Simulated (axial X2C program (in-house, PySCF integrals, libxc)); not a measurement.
# A two-component session on CnS⁻: properties at the nuclei

Wanted for CnS⁻: properties at the nuclei, at the two-component level.

Program: an in-house X2C program for linear molecules on PySCF integrals. Level of theory: two-component X2C with atomic mean-field terms, Cn dyall-acv3z, S dyall-av3z. These are calculated values, not measurements.

**1. The job**

Contents of task.json:

```json
{"zs": [112, 16], "q": -1, "bas": ["dyall-acv3z", "dyall-av3z"], "r0": 2.31, "levels": ["PBE0", "HF", "B3LYP", "BHandHLYP", "PBE50"], "nst": 3}
```

Keys: zs atomic numbers; q charge; bas basis sets; r0 starting distance in Å; levels methods (HF also brings MP2); nst determinants followed.

Launch:

```sh
> python soeom_b.py task.json out
```

Nuclei are Gaussian, cores are contracted, and the Gaunt term is on.

**2. Expectation values, lowest determinant**

R = 2.364 Å. State: Ω = 1/2 (excess of +ω over −ω: ω = 1/2).

Output of the PBE0 run:

```text
two-component X2C + atomic mean field  PBE0
basis functions 285  fitting functions 1300  grid points 5081
iter        total energy     max residual
   1     -47643.118627927     1.25e+02
   2     -47656.404796206     6.00e-02
   3     -47653.342015367     1.70e-01
   4     -47656.420927289     5.32e-02
   5     -47656.545326221     1.60e-02
   6     -47656.565958662     7.95e-03
   7     -47656.570254682     2.49e-03
   8     -47656.570470081     5.17e-04
   9     -47656.570495614     3.00e-04
  10     -47656.570507110     1.88e-04
  11     -47656.570513936     9.07e-05
  12     -47656.570516705     3.02e-05
  13     -47656.570517037     5.48e-06
  14     -47656.570517043     1.68e-06
  15     -47656.570517043     9.01e-07
converged
one-electron -64781.59739037  Coulomb 17534.21482073  exact exchange -182.86072486  xc functional -565.02285088  nuclear repulsion 401.13602452  atomic mean-field constant -62.44039619
```

The highest occupied spinor is 53% S p, 19% Cn p, 15% Cn d.

| level | Eeff magnitude (GV/cm) | Ws magnitude Cn (kHz) | A∥/gI Cn (MHz) | qzz Cn (a.u.) | A∥/gI S (MHz) | qzz S (a.u.) |
| --- | --- | --- | --- | --- | --- | --- |
| PBE0 | 531 | 2680 | 10300 | -12.04 | 521 | 2.41 |
| HF | 884 | 4460 | 6200 | -19.80 | 451 | 2.82 |
| B3LYP | 474 | 2390 | 10300 | -11.11 | 568 | 2.38 |
| BHandHLYP | 587 | 2960 | 9860 | -14.33 | 563 | 2.54 |
| PBE50 | 642 | 3240 | 10100 | -14.93 | 511 | 2.56 |

Eeff is the effective electric field on the electron dipole moment in this Ω state and Ws the scalar–pseudoscalar constant (defined with the proton number Z and per Ω); A∥ is the parallel hyperfine constant, which follows by multiplying with the nuclear g factor gI = μI/(I μN); qzz is the electric field gradient, eQq0 = 234.96 MHz × Q/barn × qzz. The operators were transformed with the bare-nucleus X2C matrices.

**3. Expectation values, a higher determinant**

R = 2.364 Å. State: Ω = 3/2 (excess of +ω over −ω: ω = 3/2), 0.77 eV above the lowest in the PBE0 search for states (made at or near this distance, with looser thresholds).

Output of the PBE0 run:

```text
two-component X2C + atomic mean field  PBE0
basis functions 285  fitting functions 1300  grid points 5081
iter        total energy     max residual
   1     -47642.958896883     1.25e+02
   2     -47656.379463590     6.28e-02
   3     -47655.082359773     1.75e-01
   4     -47656.532548309     1.06e-02
   5     -47656.541435138     7.99e-03
   6     -47656.545050644     3.58e-03
   7     -47656.545338338     2.37e-03
   8     -47656.545548766     2.86e-04
   9     -47656.545551337     2.02e-04
  10     -47656.545552720     2.38e-05
  11     -47656.545552784     1.12e-05
  12     -47656.545552795     3.75e-06
  13     -47656.545552797     8.32e-07
  14     -47656.545552797     5.10e-07
converged
one-electron -64783.24198578  Coulomb 17535.88888286  exact exchange -182.86276327  xc functional -565.02531493  nuclear repulsion 401.13602452  atomic mean-field constant -62.44039619
```

The highest occupied spinor is 34% S p, 31% Cn p, 16% Cn d.

| level | Eeff magnitude (GV/cm) | Ws magnitude Cn (kHz) | A∥/gI Cn (MHz) | qzz Cn (a.u.) | A∥/gI S (MHz) | qzz S (a.u.) |
| --- | --- | --- | --- | --- | --- | --- |
| PBE0 | 3.04 | 1.56 | 215 | -25.14 | 200 | -0.55 |
| HF | 21.5 | 31.5 | 153 | -31.86 | 239 | -0.62 |
| B3LYP | 1.7 | 0.542 | 226 | -23.93 | 204 | -0.55 |
| BHandHLYP | 6.49 | 7.11 | 147 | -26.96 | 222 | -0.62 |
| PBE50 | 8.44 | 10.3 | 142 | -27.88 | 215 | -0.60 |

**4. Outcome**

| quantity | value |
| --- | --- |
| lowest determinant | Ω = 1/2 (excess of +ω over −ω: ω = 1/2) |
| Eeff magnitude (GV/cm), PBE0 | 531 |
| Ws magnitude Cn (kHz), PBE0 | 2680 |
| A∥/gI Cn (MHz), PBE0 | 10300 |
| qzz Cn (a.u.), PBE0 | -12.04 |
| higher determinant | Ω = 3/2 (excess of +ω over −ω: ω = 3/2) |
| Eeff magnitude (GV/cm), PBE0, higher determinant | 3.04 |
| Ws magnitude Cn (kHz), PBE0, higher determinant | 1.56 |
| A∥/gI Cn (MHz), PBE0, higher determinant | 215 |
| qzz Cn (a.u.), PBE0, higher determinant | -25.14 |

In the first state, the effective field runs from 474 to 884 GV/cm over the mean-field levels. The expectation values come from single determinants, which for open shells can mix terms of unlike spin or miss the lowest Ω, so a determinant need not be a state. Eeff is the effective electric field on the electron dipole moment in this Ω state and Ws the scalar–pseudoscalar constant (defined with the proton number Z and per Ω); A∥ is the parallel hyperfine constant, which follows by multiplying with the nuclear g factor gI = μI/(I μN); qzz is the electric field gradient, eQq0 = 234.96 MHz × Q/barn × qzz. The operators were transformed with the bare-nucleus X2C matrices.

Run times: of two timed runs behind this (inputs of 2 atoms), the shorter needed 21 s of wall time and the longer 25 s, on one thread of Arm Neoverse N1. The hosts were shared with other jobs.
